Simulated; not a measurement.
**Te8Mo3W: one candidate of a structure search**

The task: take a trial cell of Te8Mo3W to zero force and stress, then test the end with a random kick.

Computed with an electronic-structure code (DFT PBE, scalar-relativistic, plane waves, PAW, unless a step's input says otherwise).

1 further run of the same task is left out (it didn't finish).

## 1. The structure to begin with

Symmetry: P-6m2, No. 187, hexagonal system. The conventional cell has a = 3.556 Å, b = 3.556 Å, c = 35.061 Å, α = 90.00°, β = 90.00°, γ = 120.00°. Te (site symmetry 3m) has 3 W at 2.74 Å as nearest neighbours. Te (site symmetry 3m) has 3 Mo at 2.74 Å as nearest neighbours. Mo (site symmetry 3m) has 6 Te at 2.74 Å as nearest neighbours. Mo (site symmetry -6m2) has 6 Te at 2.74 Å as nearest neighbours. Around W (site symmetry -6m2) lie 6 Te at 2.74 Å.

As a file:

```xyz
12
Lattice="3.5562 0.0000 0.0000 -1.7781 3.0797 0.0000 0.0000 0.0000 35.0609" Properties=species:S:1:pos:R:3 pbc="T T T"
Te    0.0000    2.0531   33.2461
Te    0.0000    2.0531    6.9654
Te    0.0000    2.0531   15.7228
Te    0.0000    2.0531   24.4803
Te    0.0000    2.0531   28.0955
Te    0.0000    2.0531    1.8148
Te    0.0000    2.0531   10.5807
Te    0.0000    2.0531   19.3381
Mo    0.0000    0.0000   26.2879
Mo    0.0000    0.0000    8.7730
Mo    0.0000    0.0000   17.5305
W     0.0000    0.0000    0.0000
```

The start is the relaxed end of an invented cell (made as: elements ordered on the sites of the Te2W type, Mo/W on W (P-6m2, No. 187)), taken up again for a closer look.

## 2. A first look at the guess

The input, input.yaml:

```yaml
crystal:
  lattice:
    - [3.5561542, 0.0, 0.0]
    - [-1.7780771, 3.0797199, 0.0]
    - [0.0, 0.0, 35.0609238]
  atoms:
    - { symbol: Te, position: [0.3333333, 0.6666667, 0.948239] }
    - { symbol: Te, position: [0.3333333, 0.6666667, 0.198666] }
    - { symbol: Te, position: [0.3333333, 0.6666667, 0.448443] }
    - { symbol: Te, position: [0.3333333, 0.6666667, 0.698221] }
    - { symbol: Te, position: [0.3333333, 0.6666667, 0.801334] }
    - { symbol: Te, position: [0.3333333, 0.6666667, 0.051761] }
    - { symbol: Te, position: [0.3333333, 0.6666667, 0.301779] }
    - { symbol: Te, position: [0.3333333, 0.6666667, 0.551557] }
    - { symbol: Mo, position: [0.0, 0.0, 0.749778] }
    - { symbol: Mo, position: [0.0, 0.0, 0.250222] }
    - { symbol: Mo, position: [0.0, 0.0, 0.5] }
    - { symbol: W, position: [0.0, 0.0, 0.0] }
basis:
  ecutwfc: 420
kpoints:
  mp_grid: { grid: [6, 6, 1] }
hamiltonian:
  xc: pbe
scf:
  occupations: { method: gaussian, width: 0.1 }
  lower_state_search: "off"
output:
  forces: true
  stress: true
  eigenvalues: true
```

Command:

```
$ dft run input.yaml --threads 4 --pin off --max-ram 8192MiB --backend cpu --events-out ev --progress --plain --runs-dir out
```

The log of the run (excerpt; [...] marks lines left out):

```text
Warning: RAYON_NUM_THREADS=4 ignored (pool sized by the plan → 4); use --threads N
[...]
Pseudopotentials: kind: paw
Pseudopotential: Te, paw, valence charge 16, recommended cutoff 420 eV (normal), Te.paw
Pseudopotential: Mo, paw, valence charge 14, recommended cutoff 420 eV (normal), Mo.paw
Pseudopotential: W, paw, valence charge 14, recommended cutoff 420 eV (normal), W.paw
Functional definition: PBE
[...]
Crystal: 12 atoms, lattice volume = 383.986 Å³
Basis set: ecut = 420 eV, 7407 PW (Γ), exchange–correlation on 48×48×480 points (8 copies of the dense FFT grid, shifted against one another)
Bands: 111, of which v1, the nominal top of the filled ones, is band 92 counted from 1 (91 counted from 0)
[...]
E sigma→0 (E₀):  -81095.132603 eV
Fermi energy:    9.243986 eV
[...]
--- Forces (eV/Å), atoms counted from 1 ---
  atom   1  Te     0.00000000    -0.00000000    -0.00380673
  atom   2  Te     0.00000000    -0.00000000    -0.00455535
  atom   3  Te     0.00000000    -0.00000000    -0.00417037
  atom   4  Te     0.00000000    -0.00000000    -0.00425465
  atom   5  Te     0.00000000    -0.00000000     0.00455535
  atom   6  Te     0.00000000    -0.00000000     0.00380673
  atom   7  Te     0.00000000    -0.00000000     0.00425465
  atom   8  Te     0.00000000    -0.00000000     0.00417037
[...]
--- Stress (GPa, compression-positive) ---
       -0.006735       0.000000       0.000000
        0.000000      -0.006735       0.000000
        0.000000       0.000000       0.030204
  P = ⅓ Tr σ = 0.0056 GPa (0.056 kbar)
--- Band table (eV; the first three rows and the last of 7) ---
[...]
```

Wall time 8.7 s (4 threads of Arm Neoverse V2, shared host); peak memory 1.2 GiB.

The probe gives pressure 0.0 GPa, largest force 0.00 eV/Å, gap on this mesh 0.88 eV. The relaxation goes to the converged mesh at once.

(Continued in part 2 of 3.)
